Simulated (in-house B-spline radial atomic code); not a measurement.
**Cd⁸⁺: density, ELF and screening along the radius**

How do the shells of Cd⁸⁺ show in real space, and how much do the settings move them?

Method: several methods, spin-polarised, as named in each step; spherical all-electron atom at the radial basis limit. Code: in-house B-spline radial atomic code version 1.

## Step 1: Starting point

- element: cadmium (Z = 48)
- charge: +8
- electrons: 40
- configuration: [Kr] 4d4
- nucleus: point (non-relativistic runs) or finite (X2C runs)

The outer shells:

[Kr] 4d4
```
[Kr] core
4d [↑ ][↑ ][↑ ][↑ ][  ]
```

Where spins are not typed, each open shell is filled with up spins first.

## Step 2: LDA (VWN5), non-rel.

Input settings:

```ini
Z = 48
electrons = 40.0
configuration = [Kr] 4d4
hamiltonian = nr
method = lda,vwn
spin_polarised = True
```

On the command line:

```
$ python run_scf.py task.json out
```

One command runs all members of the session, one after another, from task.json.

Results of the run (chosen fields of its result record, rounded):

```text
{
  "status": "converged",
  "scf [iteration, energy, orbital gradient]": [
    [1, -5430.01551479, 0.896],
    [2, -5439.76350795, 0.484],
    [3, -5443.09354587, 0.111],
    [4, -5443.30859195, 0.0309],
    [5, -5443.31969906, 0.0141],
    [6, -5443.32324608, 0.00154],
    [7, -5443.32326947, 4.62e-05],
    [8, -5443.32326948, 3.39e-06],
    [9, -5443.32326948, 5.98e-08]
  ],
  "energy [hartree]": {"total": -5443.32326948, "kinetic": 5440.35148888, "nuclear": -12748.707209, "coulomb": 2006.00654457, "xc": -140.974093934},
  "orbitals [hartree, bohr; first row names the columns]": [
    ["name", "occ", "eps", "<r>", "<r^2>", "<1/r>", "r_max", "density_at_nucleus", "spin_orbit_zeta"],
    ["1s up", 1.0, -946.91799, 0.031736, 0.0013472, 47.433, 0.021009, 34373.0, "-"],
    ["1s down", 1.0, -946.91676, 0.031736, 0.0013472, 47.433, 0.021009, 34373.0, "-"],
    ["2s up", 1.0, -142.33728, 0.13746, 0.022192, 10.806, 0.1166, 3556.3, "-"],
    ["2s down", 1.0, -142.29117, 0.13745, 0.022189, 10.807, 0.11659, 3557.2, "-"],
    ["2p up", 3.0, -133.13524, 0.11731, 0.016741, 10.816, 0.091295, "-", 4.3446],
    ["2p down", 3.0, -133.09942, 0.11729, 0.016737, 10.818, 0.091285, "-", 4.3458],
    ["3s up", 1.0, -30.755242, 0.37139, 0.15752, 3.8656, 0.33615, 671.95, "-"],
    ["3s down", 1.0, -30.723294, 0.37116, 0.15729, 3.8672, 0.33617, 672.34, "-"],
    ["3p up", 3.0, -27.017653, 0.36263, 0.15246, 3.7888, 0.3224, "-", 0.77211],
    ["3p down", 3.0, -26.983588, 0.36238, 0.1522, 3.7903, 0.32243, "-", 0.77244],
    ["3d up", 5.0, -20.090279, 0.33379, 0.13235, 3.645, 0.26525, "-", 0.10229],
    ["3d down", 5.0, -20.046084, 0.33355, 0.13208, 3.646, 0.26539, "-", 0.10231],
    ["4s up", 1.0, -8.6525558, 0.87092, 0.85367, 1.5802, 0.80738, 143.4, "-"],
    ["4s down", 1.0, -8.4919529, 0.87067, 0.85375, 1.5819, 0.80589, 143.82, "-"],
    ["4p up", 3.0, -7.3896812, 0.91029, 0.93859, 1.4908, 0.83392, "-", 0.15174],
    ["4p down", 3.0, -7.2293839, 0.9108, 0.94048, 1.4911, 0.83245, "-", 0.15195],
    ["4d up", 4.0, -5.246139, 1.0136, 1.1804, 1.2958, 0.89898, "-", 0.01591]
  ],
  "sum_r [bohr^k]": {"-1": 265.5981, "1": 18.55562, "2": 14.76472},
  "density_at_nucleus [bohr^-3]": 77491.02,
  "spin_density_at_nucleus [bohr^-3]": -1.83726,
  "mass_velocity [hartree]": -429.3238,
  "darwin [hartree]": 311.1309,
  "radius_at_0.001 [bohr]": 2.353,
  "radius_enclosing_fraction [bohr]": {"0.5": 0.3361, "0.9": 1.052, "0.99": 1.639},
  "slater [hartree]": {
    "F0(4p up,4p up)": 0.98626,
    "F2(4p up,4p up)": 0.52145,
    "F0(4p up,4p down)": 0.98604,
    "F2(4p up,4p down)": 0.52096,
    "F0(4p up,4d up)": 0.93232,
    "F2(4p up,4d up)": 0.48169,
    "G1(4p up,4d up)": 0.61267,
    "G3(4p up,4d up)": 0.38304,
    "F0(4p down,4p down)": 0.98582,
    "F2(4p down,4p down)": 0.52048,
    "F0(4p down,4d up)": 0.93211,
    "F2(4p down,4d up)": 0.48123,
    "F0(4d up,4d up)": 0.88722,
    "F2(4d up,4d up)": 0.457,
    "F4(4d up,4d up)": 0.30636
  }
}
```

Run time: 0.39 s. Hardware: 1 thread, shared host.

radius_at_0.001 is where the density falls to 0.001 electrons per bohr³.

Fields along the radius, from the same record (one point in 2):

| r (bohr) | 4πr²n (1/bohr) | ELF | screened charge r·V (e) | reduced gradient s | 4πr²(n↑−n↓) |
| --- | --- | --- | --- | --- | --- |
| 0.00420 | 11.48 | 0.9992 | 46.89 | 0.4153 | -0.0002720 |
| 0.00617 | 20.52 | 0.9986 | 46.39 | 0.4412 | -0.0004859 |
| 0.00907 | 33.63 | 0.9971 | 45.67 | 0.4812 | -0.0007975 |
| 0.0133 | 48.50 | 0.9912 | 44.68 | 0.5424 | -0.001157 |
| 0.0196 | 58.94 | 0.9585 | 43.32 | 0.6323 | -0.001398 |
| 0.0288 | 58.17 | 0.7490 | 41.54 | 0.7173 | -0.0007415 |
| 0.0423 | 52.37 | 0.3470 | 39.22 | 0.6002 | 0.006425 |
| 0.0622 | 60.53 | 0.4407 | 36.22 | 0.3028 | 0.05361 |
| 0.0914 | 76.41 | 0.7404 | 32.51 | 0.3517 | 0.2625 |
| 0.134 | 65.71 | 0.5784 | 28.31 | 0.5267 | 0.8157 |
| 0.198 | 53.16 | 0.3354 | 23.60 | 0.2973 | 1.430 |
| 0.290 | 62.37 | 0.7295 | 18.81 | 0.3021 | 0.8762 |
| 0.427 | 36.79 | 0.6016 | 14.76 | 0.6861 | 0.004250 |
| 0.627 | 17.06 | 0.2346 | 11.67 | 0.3746 | 2.522 |
| 0.922 | 16.45 | 0.8023 | 9.240 | 0.4813 | 4.890 |
| 1.35 | 5.369 | 0.5759 | 8.180 | 1.315 | 2.333 |
| 1.99 | 0.3793 | 0.04516 | 8.007 | 4.554 | 0.2480 |
| 2.93 | 0.004088 | 0.0001813 | 8.000 | 27.48 | 0.003564 |

## Step 3: PBE, non-rel.

Input settings:

```ini
Z = 48
electrons = 40.0
configuration = [Kr] 4d4
hamiltonian = nr
method = pbe,pbe
spin_polarised = True
```

Main fields:

```text
{
  "status": "converged",
  "scf [iteration, energy, orbital gradient]": [
    [1, -5434.7596877, 0.88],
    [2, -5444.71811988, 0.461],
    [3, -5447.8485499, 0.105],
    [4, -5448.056155, 0.0322],
    [5, -5448.06713823, 0.0132],
    [6, -5448.07058826, 0.00132],
    [7, -5448.07060678, 3.24e-05],
    [8, -5448.07060679, 2.69e-06],
    [9, -5448.07060679, 1.48e-07]
  ],
  "energy [hartree]": {"total": -5448.07060679, "kinetic": 5446.10177445, "nuclear": -12754.8831341, "coulomb": 2006.49488611, "xc": -145.784133296},
  "orbitals [hartree, bohr; first row names the columns]": [
    ["name", "occ", "eps", "<r>"],
    ["1s up", 1.0, -948.01981, 0.031708],
    ["1s down", 1.0, -948.01977, 0.031708],
    ["2s up", 1.0, -142.45954, 0.13734],
    ["2s down", 1.0, -142.41226, 0.13732],
    ["2p up", 3.0, -133.17455, 0.11726],
    ["2p down", 3.0, -133.13966, 0.11724],
    ["3s up", 1.0, -30.790261, 0.3707],
    ["3s down", 1.0, -30.768163, 0.37052],
    ["3p up", 3.0, -27.025956, 0.36215],
    ["3p down", 3.0, -27.000246, 0.36196],
    ["3d up", 5.0, -20.076772, 0.33355],
    ["3d down", 5.0, -20.036342, 0.3334],
    ["4s up", 1.0, -8.6665867, 0.87109],
    ["4s down", 1.0, -8.4894206, 0.87035],
    ["4p up", 3.0, -7.3970523, 0.91058],
    ["4p down", 3.0, -7.2194867, 0.91077],
    ["4d up", 4.0, -5.2463942, 1.0138]
  ],
  "sum_r [bohr^k]": {"-1": 265.7267, "1": 18.55064, "2": 14.75423}
}
```

Wall time 0.16 s (1 thread, shared host).

Fields along the radius, from the same record (one point in 4):

| r (bohr) | 4πr²n (1/bohr) | ELF | screened charge r·V (e) | reduced gradient s | 4πr²(n↑−n↓) |
| --- | --- | --- | --- | --- | --- |
| 0.00420 | 11.51 | 0.9992 | 46.89 | 0.4153 | -0.0003077 |
| 0.00907 | 33.70 | 0.9971 | 45.67 | 0.4813 | -0.0008993 |
| 0.0196 | 59.00 | 0.9585 | 43.31 | 0.6328 | -0.001564 |
| 0.0423 | 52.34 | 0.3462 | 39.22 | 0.6004 | 0.006019 |
| 0.0915 | 76.49 | 0.7413 | 32.50 | 0.3522 | 0.2610 |
| 0.198 | 53.10 | 0.3346 | 23.60 | 0.2963 | 1.424 |
| 0.427 | 36.77 | 0.6022 | 14.76 | 0.6889 | -0.005660 |
| 0.922 | 16.53 | 0.8036 | 9.237 | 0.4800 | 4.925 |
| 1.99 | 0.3783 | 0.04467 | 8.007 | 4.527 | 0.2472 |

## Step 4: Hartree-Fock, non-rel.

Input settings:

```ini
Z = 48
electrons = 40.0
configuration = [Kr] 4d4
hamiltonian = nr
method = hf
spin_polarised = True
```

Main fields:

```text
{
  "status": "converged",
  "scf [iteration, energy, orbital gradient]": [
    [1, -5433.368317, 0.87],
    [2, -5445.28925581, 0.338],
    [3, -5446.47399691, 0.0966],
    [4, -5446.60166588, 0.0304],
    [5, -5446.61648349, 0.0139],
    [6, -5446.61819125, 0.000731],
    [7, -5446.61819658, 5.22e-05],
    [8, -5446.6181966, 3.2e-06],
    [9, -5446.6181966, 4.2e-07]
  ],
  "energy [hartree]": {"total": -5446.6181966, "kinetic": 5446.61815748, "nuclear": -12755.0902292, "coulomb": 2005.7867546, "exact_exchange": -143.932879505},
  "orbitals [hartree, bohr; first row names the columns]": [
    ["name", "occ", "eps", "<r>"],
    ["1s up", 1.0, -960.76797, 0.031703],
    ["1s down", 1.0, -960.7672, 0.031703],
    ["2s up", 1.0, -147.5386, 0.13712],
    ["2s down", 1.0, -147.44838, 0.13709],
    ["2p up", 3.0, -137.57709, 0.11733],
    ["2p down", 3.0, -137.49028, 0.11728],
    ["3s up", 1.0, -33.107148, 0.36845],
    ["3s down", 1.0, -33.066988, 0.36806],
    ["3p up", 3.0, -29.004187, 0.36045],
    ["3p down", 3.0, -28.95532, 0.36002],
    ["3d up", 5.0, -21.505504, 0.33279],
    ["3d down", 5.0, -21.395958, 0.33305],
    ["4s up", 1.0, -9.5651799, 0.87337],
    ["4s down", 1.0, -9.1840181, 0.8725],
    ["4p up", 3.0, -8.0928966, 0.91327],
    ["4p down", 3.0, -7.6304759, 0.91525],
    ["4d up", 4.0, -5.6401946, 1.0156]
  ],
  "sum_r [bohr^k]": {"-1": 265.731, "1": 18.5623, "2": 14.77655}
}
```

Wall time 0.25 s (1 thread, shared host).

Fields along the radius, from the same record (one point in 4):

| r (bohr) | 4πr²n (1/bohr) | ELF | screened charge r·V (e) | reduced gradient s | 4πr²(n↑−n↓) |
| --- | --- | --- | --- | --- | --- |
| 0.00420 | 11.51 | 0.9992 | 46.89 | 0.4150 | -0.0003777 |
| 0.00908 | 33.75 | 0.9971 | 45.67 | 0.4811 | -0.001094 |
| 0.0196 | 59.03 | 0.9588 | 43.31 | 0.6328 | -0.001788 |
| 0.0424 | 52.29 | 0.3437 | 39.20 | 0.5992 | 0.006248 |
| 0.0915 | 76.56 | 0.7429 | 32.50 | 0.3519 | 0.2596 |
| 0.198 | 53.00 | 0.3322 | 23.60 | 0.2949 | 1.430 |
| 0.427 | 36.78 | 0.6045 | 14.76 | 0.6934 | -0.04075 |
| 0.923 | 16.52 | 0.8064 | 9.239 | 0.4777 | 4.952 |
| 1.99 | 0.3738 | 0.04402 | 8.007 | 4.610 | 0.2416 |

## Step 5: AM05, non-rel.

Input settings:

```ini
Z = 48
electrons = 40.0
configuration = [Kr] 4d4
hamiltonian = nr
method = am05
spin_polarised = True
```

Main fields:

```text
{
  "status": "converged",
  "scf [iteration, energy, orbital gradient]": [
    [1, -5430.29483685, 0.883],
    [2, -5440.1389758, 0.473],
    [3, -5443.35266715, 0.107],
    [4, -5443.56395921, 0.032],
    [5, -5443.57530489, 0.0135],
    [6, -5443.57878135, 0.00149],
    [7, -5443.57880309, 4.29e-05],
    [8, -5443.5788031, 3.77e-06],
    [9, -5443.5788031, 1.28e-07]
  ],
  "energy [hartree]": {"total": -5443.5788031, "kinetic": 5440.82720137, "nuclear": -12749.2712399, "coulomb": 2006.10545232, "xc": -141.240216929},
  "orbitals [hartree, bohr; first row names the columns]": [
    ["name", "occ", "eps", "<r>"],
    ["1s up", 1.0, -946.9888, 0.031731],
    ["1s down", 1.0, -946.98786, 0.031731],
    ["2s up", 1.0, -142.34103, 0.13744],
    ["2s down", 1.0, -142.29444, 0.13743],
    ["2p up", 3.0, -133.10823, 0.11731],
    ["2p down", 3.0, -133.0727, 0.1173],
    ["3s up", 1.0, -30.753262, 0.37121],
    ["3s down", 1.0, -30.724273, 0.37096],
    ["3p up", 3.0, -27.007718, 0.36251],
    ["3p down", 3.0, -26.975936, 0.36224],
    ["3d up", 5.0, -20.078806, 0.33371],
    ["3d down", 5.0, -20.035136, 0.33346],
    ["4s up", 1.0, -8.6522317, 0.87116],
    ["4s down", 1.0, -8.4856491, 0.87064],
    ["4p up", 3.0, -7.3875564, 0.91042],
    ["4p down", 3.0, -7.2206965, 0.91055],
    ["4d up", 4.0, -5.2420205, 1.0127]
  ],
  "sum_r [bohr^k]": {"-1": 265.6098, "1": 18.5501, "2": 14.7481}
}
```

Wall time 0.16 s (1 thread, shared host).

The record's radial tables, every 4th point:

| r (bohr) | 4πr²n (1/bohr) | ELF | screened charge r·V (e) | reduced gradient s | 4πr²(n↑−n↓) |
| --- | --- | --- | --- | --- | --- |
| 0.00420 | 11.49 | 0.9992 | 46.89 | 0.4153 | -0.0002776 |
| 0.00907 | 33.65 | 0.9971 | 45.67 | 0.4812 | -0.0008142 |
| 0.0196 | 58.95 | 0.9585 | 43.32 | 0.6324 | -0.001433 |
| 0.0423 | 52.35 | 0.3468 | 39.22 | 0.6004 | 0.006284 |
| 0.0914 | 76.41 | 0.7405 | 32.51 | 0.3516 | 0.2614 |
| 0.197 | 53.08 | 0.3324 | 23.67 | 0.3017 | 1.424 |
| 0.426 | 37.02 | 0.6060 | 14.78 | 0.6848 | -0.004815 |
| 0.921 | 16.52 | 0.8027 | 9.242 | 0.4782 | 4.898 |
| 1.99 | 0.3734 | 0.04433 | 8.007 | 4.585 | 0.2438 |

## Step 6: exchange-only LDA, non-rel.

Input settings:

```ini
Z = 48
electrons = 40.0
configuration = [Kr] 4d4
hamiltonian = nr
method = lda,
spin_polarised = True
```

Main fields:

```text
{
  "status": "converged",
  "scf [iteration, energy, orbital gradient]": [
    [1, -5426.09187211, 0.897],
    [2, -5435.71116796, 0.482],
    [3, -5439.03671634, 0.11],
    [4, -5439.25013309, 0.0304],
    [5, -5439.26097481, 0.0141],
    [6, -5439.2644963, 0.00155],
    [7, -5439.26451969, 5.08e-05],
    [8, -5439.26451971, 4.07e-06],
    [9, -5439.26451971, 8.99e-08]
  ],
  "energy [hartree]": {"total": -5439.26451971, "kinetic": 5439.26452437, "nuclear": -12746.815831, "coulomb": 2005.1636059, "xc": -136.876818978},
  "orbitals [hartree, bohr; first row names the columns]": [
    ["name", "occ", "eps", "<r>"],
    ["1s up", 1.0, -946.79265, 0.031736],
    ["1s down", 1.0, -946.7916, 0.031736],
    ["2s up", 1.0, -142.23518, 0.13746],
    ["2s down", 1.0, -142.18765, 0.13745],
    ["2p up", 3.0, -133.03095, 0.11731],
    ["2p down", 3.0, -132.99414, 0.1173],
    ["3s up", 1.0, -30.665815, 0.37147],
    ["3s down", 1.0, -30.63157, 0.3712],
    ["3p up", 3.0, -26.927917, 0.36272],
    ["3p down", 3.0, -26.891462, 0.36242],
    ["3d up", 5.0, -20.000077, 0.3339],
    ["3d down", 5.0, -19.953233, 0.33361],
    ["4s up", 1.0, -8.5867991, 0.87181],
    ["4s down", 1.0, -8.4013382, 0.87083],
    ["4p up", 3.0, -7.3252398, 0.91155],
    ["4p down", 3.0, -7.1390171, 0.91113],
    ["4d up", 4.0, -5.1852997, 1.0164]
  ],
  "sum_r [bohr^k]": {"-1": 265.5587, "1": 18.57394, "2": 14.80624}
}
```

Wall time 0.14 s (1 thread, shared host).

Fields along the radius, from the same record (one point in 4):

| r (bohr) | 4πr²n (1/bohr) | ELF | screened charge r·V (e) | reduced gradient s | 4πr²(n↑−n↓) |
| --- | --- | --- | --- | --- | --- |
| 0.00420 | 11.48 | 0.9992 | 46.89 | 0.4153 | -0.0003446 |
| 0.00908 | 33.68 | 0.9971 | 45.67 | 0.4814 | -0.001015 |
| 0.0196 | 58.94 | 0.9585 | 43.32 | 0.6323 | -0.001870 |
| 0.0424 | 52.36 | 0.3458 | 39.21 | 0.5984 | 0.004926 |
| 0.0916 | 76.43 | 0.7410 | 32.49 | 0.3527 | 0.2600 |
| 0.198 | 53.14 | 0.3352 | 23.61 | 0.2975 | 1.416 |
| 0.428 | 36.58 | 0.5984 | 14.75 | 0.6883 | 0.005568 |
| 0.924 | 16.39 | 0.8024 | 9.237 | 0.4834 | 4.872 |
| 2.00 | 0.3708 | 0.04400 | 8.007 | 4.577 | 0.2451 |

## Step 7: Results

| run | total energy (hartree) | highest level (eV) | radius holding 50 / 90 / 99 % (bohr) | radius at n = 0.001 (bohr) | ELF minima on the full grid (bohr) |
| --- | --- | --- | --- | --- | --- |
| LDA (VWN5), non-rel. | -5443.3233 | -142.75 | 0.336 / 1.05 / 1.64 | 2.35 | 0.051, 0.20, 0.63 |
| PBE, non-rel. | -5448.0706 | -142.76 | 0.336 / 1.05 / 1.64 | 2.35 | 0.051, 0.20, 0.63 |
| Hartree-Fock, non-rel. | -5446.6182 | -153.48 | 0.336 / 1.05 / 1.64 | 2.35 | 0.051, 0.20, 0.63 |
| AM05, non-rel. | -5443.5788 | -142.64 | 0.336 / 1.05 / 1.64 | 2.35 | 0.051, 0.20, 0.63 |
| exchange-only LDA, non-rel. | -5439.2645 | -141.10 | 0.336 / 1.05 / 1.64 | 2.36 | 0.051, 0.20, 0.63 |

**Reading.** In the first run ELF has 3 minima on the grid, which mark the borders between shells. On the record's full grid the screened charge (r times the electrostatic potential) falls from 47.9 near the nucleus to 8.00 at 3.5 bohr; far out it tends to the net charge, 8. The grid is coarse (about 21 % a step), so the places of minima are rough.

Members of this set that are not shown: 4 used exact exchange with fractional occupations of an open shell, which is unsound here.
